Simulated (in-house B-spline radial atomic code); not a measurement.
# Mc⁺: excited configurations in jj coupling

Wanted: excitation energies of Mc⁺ as differences of total energies (ΔSCF).

Program: in-house B-spline radial atomic code version 1. Level of theory: Dirac-Hartree-Fock, average of configuration, Fermi nucleus, basis-set limit. These are calculated values, not measurements, unless marked.

## Step 1: Starting point

```
element       : moscovium (Z = 115)
charge        : +1
electrons     : 114
configuration : 1s2 2s2 2p6 3s2 3p6 3d10 4s2 4p6 4d10 4f14 5s2 5p6 5d10 5f14 6s2 6p6 6d10 7s2 7p-2
Hamiltonian   : Dirac-Coulomb
nucleus       : Fermi, rms radius 6.104 fm
```

In configurations, a minus sign after the shell means j = l − 1/2 and a plus sign j = l + 1/2; the count of electrons follows.

The configuration is taken from the isoelectronic series, and need not be the lowest at this charge.

The run's settings:

```ini
Z = 115
electrons = 114.0
configuration = 1s2 2s2 2p6 3s2 3p6 3d10 4s2 4p6 4d10 4f14 5s2 5p6 5d10 5f14 6s2 6p6 6d10 7s2 7p-2
hamiltonian = dirac
method = hf
spin_polarised = False
nucleus = fermi
rms_radius = 6.103572572549927
mass_number = 290
atomic_mass = 290.196235
speed_of_light = 137.035999084
```

From the earlier run of the reference: total energy -50948.336934 hartree. Levels, eight at most:

```tsv
orbital	occupation	energy (eV)	<r> (bohr)
6p1/2	2	-155.75	0.9234
5f5/2	6	-137.66	0.6503
5f7/2	8	-129.42	0.6652
6p3/2	4	-95.164	1.146
6d3/2	4	-36.987	1.427
6d5/2	6	-31.526	1.507
7s1/2	2	-29.179	2.067
7p1/2	2	-18.258	2.450
```

## Step 2: Configuration 1s2 2s2 2p6 3s2 3p6 3d10 4s2 4p6 4d10 4f14 5s2 5p6 5d10 5f14 6s2 6p6 6d-3 6d+6 7s2 7p-2 7d-1

The run's settings:

```ini
Z = 115
electrons = 114.0
configuration = 1s2 2s2 2p6 3s2 3p6 3d10 4s2 4p6 4d10 4f14 5s2 5p6 5d10 5f14 6s2 6p6 6d-3 6d+6 7s2 7p-2 7d-1
hamiltonian = dirac
method = hf
spin_polarised = False
nucleus = fermi
rms_radius = 6.103572572549927
mass_number = 290
atomic_mass = 290.196235
speed_of_light = 137.035999084
```

From the run's result record (rounded, not every field):

```text
status: converged
scf [iteration, energy, orbital gradient]:
  - [1, -50936.6619461, 4.56]
  - [2, -50946.6177272, 0.377]
  - [3, -50947.2015235, 0.141]
  - [4, -50947.2578625, 0.0584]
  - [5, -50947.266417, 0.0108]
  - [6, -50947.2671347, 0.00121]
  - [7, -50947.2671587, 0.000227]
  - [8, -50947.2671613, 9.51e-05]
  - [9, -50947.2671617, 1.01e-05]
  - [10, -50947.2671617, 2.27e-06]
  - [11, -50947.2671617, 1.13e-07]
energy [hartree]: {"total": -50947.2671617, "kinetic": 75013.1037151, "nuclear": -143161.04135, "coulomb": 17911.0784531, "exact_exchange": -710.407979511}
breit [hartree]: {"gaunt": 98.73143, "retardation": -9.879414, "frequency_dependence": -2.862772}
qed [hartree]: {"uehling": -38.01925, "wichmann_kroll": 2.432666}
recoil [hartree]: 0.04436947
orbitals [hartree, bohr; first row names the columns]:
  - ["name", "occ", "eps", "<r>"]
  - ["1s1/2", 2.0, -7608.2464, 0.0093173]
  - ["2s1/2", 2.0, -1576.1584, 0.038163]
  - ["2p1/2", 2.0, -1537.3146, 0.029335]
  - ["2p3/2", 4.0, -1072.2667, 0.043264]
  - ["3s1/2", 2.0, -429.75525, 0.10166]
  - ["3p1/2", 2.0, -410.4509, 0.093691]
  - ["3p3/2", 4.0, -296.74075, 0.11844]
  - ["3d3/2", 4.0, -266.3582, 0.10091]
  - ["3d5/2", 6.0, -247.73408, 0.10753]
  - ["4s1/2", 2.0, -127.11864, 0.21836]
  - ["4p1/2", 2.0, -117.4974, 0.21359]
  - ["4p3/2", 4.0, -84.532804, 0.25761]
  - ["4d3/2", 4.0, -69.511926, 0.24887]
  - ["4d5/2", 6.0, -64.332274, 0.26044]
  - ["4f5/2", 6.0, -44.689695, 0.23953]
  - ["4f7/2", 8.0, -43.170694, 0.24489]
  - ["5s1/2", 2.0, -35.261301, 0.43253]
  - ["5p1/2", 2.0, -30.815479, 0.4385]
  - ["5p3/2", 4.0, -21.27626, 0.5225]
  - ["5d3/2", 4.0, -14.702897, 0.55017]
  - ["5d5/2", 6.0, -13.355905, 0.57406]
  - ["5f5/2", 6.0, -5.3836777, 0.64911]
  - ["5f7/2", 8.0, -5.0865903, 0.66466]
  - ["6s1/2", 2.0, -7.7697897, 0.87131]
  - ["6p1/2", 2.0, -6.0120375, 0.91879]
  - ["6p3/2", 4.0, -3.8005268, 1.1392]
  - ["6d3/2", 3.0, -1.6379712, 1.3946]
  - ["6d5/2", 6.0, -1.4340931, 1.4685]
  - ["7s1/2", 2.0, -1.2859903, 1.9929]
  - ["7p1/2", 2.0, -0.84761357, 2.3213]
  - ["7d3/2", 1.0, -0.21816171, 5.5241]
sum_r [bohr^k]: {"-1": 1246.059, "1": 64.06193, "2": 101.3839}
energy_minus_base [hartree]: 1.06977275
```

It took 3.5 s on 1 thread, shared host.

energy_minus_base is the energy less that of the reference run.

## Step 3: Run with 1s2 2s2 2p6 3s2 3p6 3d10 4s2 4p6 4d10 4f14 5s2 5p6 5d10 5f14 6s2 6p6 6d10 7s2 7p+1 10g+1

The run's settings:

```ini
Z = 115
electrons = 114.0
configuration = 1s2 2s2 2p6 3s2 3p6 3d10 4s2 4p6 4d10 4f14 5s2 5p6 5d10 5f14 6s2 6p6 6d10 7s2 7p+1 10g+1
hamiltonian = dirac
method = hf
spin_polarised = False
nucleus = fermi
rms_radius = 6.103572572549927
mass_number = 290
atomic_mass = 290.196235
speed_of_light = 137.035999084
```

Results of the run:

```text
status: converged
scf [iteration, energy, orbital gradient]:
  - [1, -50937.0222538, 4.56]
  - [2, -50946.7477065, 0.381]
  - [3, -50947.3697322, 0.14]
  - [4, -50947.4204988, 0.0585]
  - [5, -50947.4275292, 0.0106]
  - [6, -50947.428111, 0.0012]
  - [7, -50947.4281212, 0.000163]
  - [8, -50947.4281218, 3.63e-05]
  - [9, -50947.4281218, 6.71e-06]
  - [10, -50947.4281218, 1.17e-06]
  - [11, -50947.4281218, 5.92e-08]
energy [hartree]: {"total": -50947.4281218, "kinetic": 75010.4471239, "nuclear": -143147.300562, "coulomb": 17900.1193531, "exact_exchange": -710.694036617}
breit [hartree]: {"gaunt": 98.72551, "retardation": -9.879179, "frequency_dependence": -2.86349}
qed [hartree]: {"uehling": -38.01728, "wichmann_kroll": 2.432524}
recoil [hartree]: 0.04437659
orbitals [hartree, bohr; first row names the columns]:
  - ["name", "occ", "eps", "<r>"]
  - ["1s1/2", 2.0, -7608.3489, 0.0093173]
  - ["2s1/2", 2.0, -1576.2454, 0.038163]
  - ["2p1/2", 2.0, -1537.4017, 0.029335]
  - ["2p3/2", 4.0, -1072.3522, 0.043264]
  - ["3s1/2", 2.0, -429.84336, 0.10166]
  - ["3p1/2", 2.0, -410.5366, 0.093692]
  - ["3p3/2", 4.0, -296.82952, 0.11844]
  - ["3d3/2", 4.0, -266.44795, 0.10091]
  - ["3d5/2", 6.0, -247.82146, 0.10753]
  - ["4s1/2", 2.0, -127.20895, 0.21836]
  - ["4p1/2", 2.0, -117.58655, 0.21359]
  - ["4p3/2", 4.0, -84.623471, 0.25761]
  - ["4d3/2", 4.0, -69.605683, 0.24886]
  - ["4d5/2", 6.0, -64.42233, 0.26044]
  - ["4f5/2", 6.0, -44.78098, 0.23954]
  - ["4f7/2", 8.0, -43.2611, 0.2449]
  - ["5s1/2", 2.0, -35.354696, 0.43254]
  - ["5p1/2", 2.0, -30.909339, 0.43853]
  - ["5p3/2", 4.0, -21.369087, 0.52247]
  - ["5d3/2", 4.0, -14.801347, 0.54962]
  - ["5d5/2", 6.0, -13.447685, 0.57414]
  - ["5f5/2", 6.0, -5.4814715, 0.65034]
  - ["5f7/2", 8.0, -5.1804041, 0.66517]
  - ["6s1/2", 2.0, -7.8749671, 0.87347]
  - ["6p1/2", 2.0, -6.1380556, 0.92542]
  - ["6p3/2", 4.0, -3.926262, 1.1427]
  - ["6d3/2", 4.0, -1.7561517, 1.3925]
  - ["6d5/2", 6.0, -1.5752621, 1.4881]
  - ["7s1/2", 2.0, -1.4067987, 2.0123]
  - ["7p3/2", 1.0, -0.71823354, 3.0054]
  - ["10g9/2", 1.0, -0.020016959, 69.924]
sum_r [bohr^k]: {"-1": 1245.94, "1": 128.4083, "2": 5569.235}
energy_minus_base [hartree]: 0.908812645
```

Run time: 15 s. Hardware: 1 thread, shared host.

Radial density 4πr²n(r) and radial functions P(r) = rR(r):

```tsv
r (bohr)	4πr²n	7p3/2	10g9/2
0.00262	180.4	0.0065	0.0000
0.00478	216.4	0.0169	0.0000
0.00873	194.3	0.0393	0.0000
0.0159	184.5	0.0724	0.0000
0.0291	234.5	0.0758	0.0000
0.0532	195.5	-0.0314	0.0000
0.0972	231.3	-0.0997	0.0000
0.177	181.5	0.1348	0.0000
0.324	93.43	-0.0970	0.0001
0.592	68.26	-0.0060	0.0002
1.08	23.33	0.2707	0.0004
1.98	5.528	-0.5182	0.0022
3.61	0.4300	-0.5312	0.0154
6.59	0.009845	-0.0717	0.0681
12.0	9.969e-07	-0.0005	0.0009
22.0	0.001242	0.0000	0.0352
40.2	0.009296	0.0000	-0.0964
73.4	0.01715	0.0000	-0.1310
134	1.509e-05	0.0000	-0.0039
245	1.029e-15	0.0000	0.0000
```

On the record's full grid the radial density has clear maxima near r = 0.0048, 0.029, 0.097, 16, 73 bohr.

X-ray form factor of the spherical density:

```tsv
sinθ/λ (1/Å)	f (electrons)
0	114.000
0.1	108.470
0.2	98.585
0.3	88.075
0.4	78.790
0.6	64.432
0.8	54.010
1	46.203
1.4	35.807
1.8	28.980
2.5	20.264
4	12.402
6	7.924
```

## Step 4: Configuration 1s2 2s2 2p6 3s2 3p6 3d10 4s2 4p6 4d10 4f14 5s2 5p6 5d10 5f14 6s2 6p6 6d-4 6d+5 7s2 7p-1 7p+1 10d-1

The run's settings:

```ini
Z = 115
electrons = 114.0
configuration = 1s2 2s2 2p6 3s2 3p6 3d10 4s2 4p6 4d10 4f14 5s2 5p6 5d10 5f14 6s2 6p6 6d-4 6d+5 7s2 7p-1 7p+1 10d-1
hamiltonian = dirac
method = hf
spin_polarised = False
nucleus = fermi
rms_radius = 6.103572572549927
mass_number = 290
atomic_mass = 290.196235
speed_of_light = 137.035999084
```

Results of the run:

```text
status: converged
scf [iteration, energy, orbital gradient]:
  - [1, -50936.3721039, 4.56]
  - [2, -50946.3652758, 0.377]
  - [3, -50946.9550723, 0.141]
  - [4, -50947.0109067, 0.0586]
  - [5, -50947.0183225, 0.0109]
  - [6, -50947.0190059, 0.0012]
  - [7, -50947.0190179, 0.000112]
  - [8, -50947.0190181, 3.49e-05]
  - [9, -50947.0190181, 7.58e-06]
  - [10, -50947.0190181, 1.13e-06]
energy [hartree]: {"total": -50947.0190181, "kinetic": 75011.9672767, "nuclear": -143137.698766, "coulomb": 17888.6974156, "exact_exchange": -709.984944712}
breit [hartree]: {"gaunt": 98.73072, "retardation": -9.879404, "frequency_dependence": -2.863254}
qed [hartree]: {"uehling": -38.01846, "wichmann_kroll": 2.432608}
recoil [hartree]: 0.04437256
orbitals [hartree, bohr; first row names the columns]:
  - ["name", "occ", "eps", "<r>"]
  - ["1s1/2", 2.0, -7608.4429, 0.0093173]
  - ["2s1/2", 2.0, -1576.3508, 0.038163]
  - ["2p1/2", 2.0, -1537.5077, 0.029335]
  - ["2p3/2", 4.0, -1072.4574, 0.043264]
  - ["3s1/2", 2.0, -429.94938, 0.10166]
  - ["3p1/2", 2.0, -410.64426, 0.093692]
  - ["3p3/2", 4.0, -296.93485, 0.11844]
  - ["3d3/2", 4.0, -266.55497, 0.10091]
  - ["3d5/2", 6.0, -247.92635, 0.10753]
  - ["4s1/2", 2.0, -127.31328, 0.21836]
  - ["4p1/2", 2.0, -117.69315, 0.21359]
  - ["4p3/2", 4.0, -84.727127, 0.25761]
  - ["4d3/2", 4.0, -69.71073, 0.24886]
  - ["4d5/2", 6.0, -64.524177, 0.26045]
  - ["4f5/2", 6.0, -44.885412, 0.23954]
  - ["4f7/2", 8.0, -43.364439, 0.24489]
  - ["5s1/2", 2.0, -35.4568, 0.43252]
  - ["5p1/2", 2.0, -31.015619, 0.43848]
  - ["5p3/2", 4.0, -21.469131, 0.52251]
  - ["5d3/2", 4.0, -14.90563, 0.54962]
  - ["5d5/2", 6.0, -13.545092, 0.57459]
  - ["5f5/2", 6.0, -5.5838007, 0.65]
  - ["5f7/2", 8.0, -5.2782386, 0.66428]
  - ["6s1/2", 2.0, -7.9706613, 0.87161]
  - ["6p1/2", 2.0, -6.2423232, 0.92284]
  - ["6p3/2", 4.0, -3.9798523, 1.1368]
  - ["6d3/2", 4.0, -1.8338278, 1.3844]
  - ["6d5/2", 5.0, -1.6314242, 1.4672]
  - ["7s1/2", 2.0, -1.4595078, 1.986]
  - ["7p1/2", 1.0, -1.0632626, 2.2561]
  - ["7p3/2", 1.0, -0.71462073, 2.9357]
  - ["10d3/2", 1.0, -0.054288101, 26.269]
sum_r [bohr^k]: {"-1": 1245.856, "1": 85.22412, "2": 844.0857}
energy_minus_base [hartree]: 1.31791637
```

Wall time 6.4 s (1 thread, shared host).

(Part 1 of 2 ends here.)
